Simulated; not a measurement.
# C2H8BFO: single point in a Gaussian basis

Wanted for C2H8BFO: a single point in a Gaussian basis. SMILES: [BH3-][O+](C)CF.

Computed with an electronic-structure code, driven from Python. Level of theory: r2SCAN+D4/def2-TZVP.

### 1 The system

Bond lengths: B1–O2 1.503 Å, O2–C3 1.424 Å, O2–C4 1.426 Å, C4–F5 1.385 Å, B1–H6 1.196 Å, B1–H7 1.194 Å, B1–H8 1.194 Å, C3–H9 1.112 Å, C3–H10 1.117 Å, C3–H11 1.114 Å, C4–H12 1.117 Å, C4–H13 1.115 Å. Angles (14 of 21 angles, heavy atoms first): B1–O2–C3 108.9°, B1–O2–C4 109.2°, C3–O2–C4 109.2°, O2–C4–F5 110.1°, O2–B1–H6 111.8°, O2–B1–H7 110.1°, O2–B1–H8 110.2°, O2–C3–H9 110.4°, O2–C3–H10 113.0°, O2–C3–H11 110.7°, O2–C4–H12 112.7°, O2–C4–H13 110.8°, F5–C4–H12 108.8°, F5–C4–H13 106.2°.

The script holds or builds the structure itself.

### 2 Script

File c2h8bfo.py:

```python
"""Single point of C2H8BFO."""

import logging
import sys

import dft as az
import numpy as np

logging.basicConfig(stream=sys.stdout, format="[%(levelname)s] %(message)s")
logger = logging.getLogger("dft_job")
logger.setLevel(logging.INFO)

BASIS = "def2-TZVP"
FUNCTIONAL = "r2scan"
DISPERSION = "d4"

geometry_ang = [
    ("B", [1.2526, -0.5256, 0.3636]),
    ("O", [0.1513, 0.0107, -0.5075]),
    ("C", [-0.1727, 1.3308, -0.0816]),
    ("C", [-0.9992, -0.8205, -0.3729]),
    ("F", [-1.9781, -0.4285, -1.2716]),
    ("H", [0.9235, -0.578, 1.5124]),
    ("H", [1.5675, -1.6184, 0.0015]),
    ("H", [2.2245, 0.1613, 0.2706]),
    ("H", [-0.9637, 1.7649, -0.7318]),
    ("H", [-0.5263, 1.3733, 0.9768]),
    ("H", [0.7044, 2.008, -0.1948]),
    ("H", [-1.4286, -0.799, 0.6576]),
    ("H", [-0.7551, -1.879, -0.6223]),
]
geometry = az.Crystal.molecule()
for symbol, xyz in geometry_ang:
    geometry = geometry.atom(symbol, xyz)

job = (
    geometry.calculation()
    .basis(gaussian=BASIS)
    .functional(FUNCTIONAL, dispersion=DISPERSION)
    .accuracy("medium")
    .forces()
)
done = job.run()
summary = done.report

for key in ("converged", "free_energy_ev", "reference_energy_ev", "n_frozen", "n_occupied", "n_virtual"):
    logger.info(f"{key:22s} {summary[key]}")

symbols = [site.symbol for site in geometry.cartesian_sites]
logger.info("forces (eV/A)")
for symbol, f in zip(symbols, summary["forces_ev_ang"]):
    logger.info(f"  {symbol:2s} {f[0]:9.4f} {f[1]:9.4f} {f[2]:9.4f}")

charges = summary["charge_distribution"]
print("dipole moment", round(4.803205 * float(np.linalg.norm(charges["dipole_moment_e_ang"])), 3), "D")
print("Mulliken:", [(s, round(q, 3)) for s, q in zip(symbols, charges["mulliken_charges_e"])])
```

### 3 Running it

On the command line:

```sh
python c2h8bfo.py
```

What it wrote:

```text
[INFO] converged              True
[INFO] free_energy_ev         -7642.283796836558
[INFO] reference_energy_ev    -7642.228866778657
[INFO] n_frozen               0
[INFO] n_occupied             [21, 21]
[INFO] n_virtual              [182, 182]
[INFO] forces (eV/A)
[INFO]   B     2.4619   -1.2989    1.1984
[INFO]   O    -1.4198    0.1953   -0.3193
[INFO]   C    -0.7104    2.8810    0.0102
[INFO]   C    -1.4244   -1.7663   -0.1940
[INFO]   F     0.6715    0.2263    0.4683
[INFO]   H    -0.5903    0.1830    0.3160
[INFO]   H    -0.3083   -0.3804   -0.4167
[INFO]   H    -0.0349    0.5515   -0.2688
[INFO]   H     0.3547   -0.6118    0.2752
[INFO]   H     0.4166   -0.4465   -0.6675
[INFO]   H    -0.3551   -0.9998    0.1098
[INFO]   H     0.4832    0.4907   -0.5799
[INFO]   H     0.4552    0.9758    0.0684
dipole moment 3.61 D
Mulliken: [('B', -0.346), ('O', 0.041), ('C', -0.228), ('C', 0.143), ('F', -0.219), ('H', -0.033), ('H', -0.046), ('H', -0.042), ('H', 0.146), ('H', 0.142), ('H', 0.162), ('H', 0.129), ('H', 0.15)]
```

Wall time 15 s (1 thread of Arm Neoverse V1, shared host); peak memory 0.32 GiB.

A comment line of the script is reworded here; the code is as run.

### 4 Size and end state of the run

From the engine's report, whether the script printed it or not:

| item | value |
| --- | --- |
| SCF cycles in all | 19 |
| orbitals | 203 |
| total energy (eV) | -7642.28380 |

### 5 The command-line twin

Run from a file, the same calculation prints its log.

File input.yaml:

```yaml
crystal:
  periodic: [false, false, false]
  atoms:
    - { symbol: B, position_ang: [1.2526, -0.5256, 0.3636] }
    - { symbol: O, position_ang: [0.1513, 0.0107, -0.5075] }
    - { symbol: C, position_ang: [-0.1727, 1.3308, -0.0816] }
    - { symbol: C, position_ang: [-0.9992, -0.8205, -0.3729] }
    - { symbol: F, position_ang: [-1.9781, -0.4285, -1.2716] }
    - { symbol: H, position_ang: [0.9235, -0.578, 1.5124] }
    - { symbol: H, position_ang: [1.5675, -1.6184, 0.0015] }
    - { symbol: H, position_ang: [2.2245, 0.1613, 0.2706] }
    - { symbol: H, position_ang: [-0.9637, 1.7649, -0.7318] }
    - { symbol: H, position_ang: [-0.5263, 1.3733, 0.9768] }
    - { symbol: H, position_ang: [0.7044, 2.008, -0.1948] }
    - { symbol: H, position_ang: [-1.4286, -0.799, 0.6576] }
    - { symbol: H, position_ang: [-0.7551, -1.879, -0.6223] }
accuracy: medium
basis:
  gaussian: { orbitals: def2-TZVP }
hamiltonian:
  xc: r2scan
  dispersion: d4
output:
  forces: true
```

On the command line:

```sh
dft run input.yaml --threads 1 --pin off --max-ram 4096MiB --backend cpu --events-out ev --progress --plain --runs-dir out
```

What it wrote, shortened:

```text
Warning: RAYON_NUM_THREADS=1 ignored (pool sized by the plan → 1); use --threads N
[...]
Functional definition: r2SCAN
[...]
1188 factors; their error is unknown
[...]
mean field -7642.22885413 eV, -280.8467303006 hartree, gradient 8.4e-5 eV, S^2 0.000000; 0 other end points of the search recorded, 0 dependent functions left out
[...]
reference -7642.22886678 eV, -280.8467307653 hartree; 21, 21 occupied and 182, 182 virtual orbitals, 1188 factors
Total energy: -7642.28379684 eV, -280.8487494077 hartree
Atom 0 at     1.252600    -0.525600     0.363600 Å, force     2.461901    -1.298904     1.198361 eV/Å
Atom 1 at     0.151300     0.010700    -0.507500 Å, force    -1.419791     0.195250    -0.319277 eV/Å
Atom 2 at    -0.172700     1.330800    -0.081600 Å, force    -0.710407     2.881030     0.010202 eV/Å
Atom 3 at    -0.999200    -0.820500    -0.372900 Å, force    -1.424390    -1.766289    -0.194001 eV/Å
Atom 4 at    -1.978100    -0.428500    -1.271600 Å, force     0.671534     0.226259     0.468335 eV/Å
Atom 5 at     0.923500    -0.578000     1.512400 Å, force    -0.590292     0.182999     0.315965 eV/Å
Atom 6 at     1.567500    -1.618400     0.001500 Å, force    -0.308250    -0.380358    -0.416735 eV/Å
Atom 7 at     2.224500     0.161300     0.270600 Å, force    -0.034903     0.551510    -0.268840 eV/Å
Atom 8 at    -0.963700     1.764900    -0.731800 Å, force     0.354712    -0.611796     0.275241 eV/Å
Atom 9 at    -0.526300     1.373300     0.976800 Å, force     0.416616    -0.446455    -0.667526 eV/Å
Atom 10 at     0.704400     2.008000    -0.194800 Å, force    -0.355135    -0.999755     0.109809 eV/Å
Atom 11 at    -1.428600    -0.799000     0.657600 Å, force     0.483157     0.490668    -0.579911 eV/Å
Atom 12 at    -0.755100    -1.879000    -0.622300 Å, force     0.455248     0.975840     0.068377 eV/Å
Dipole moment:    -0.656531     0.357569    -0.076818 e Å
```

Wall time 16 s (1 thread of Arm Neoverse V1, shared host); peak memory 0.24 GiB.

Script and command line differ by 0.000 meV in the energy.

### 6 Summary of results

| quantity | value |
| --- | --- |
| total energy | -7642.2838 eV |
| largest force | 3.031 eV/Å |
| dipole moment | 3.61 D |

Forces reach 3.03 eV/Å, so the atoms aren't at rest. What to keep in mind:
- The geometry is a force-field or estimated start, not a minimum of this method, and the basis set is short of its limit.
- Total less reference energy is the dispersion correction.
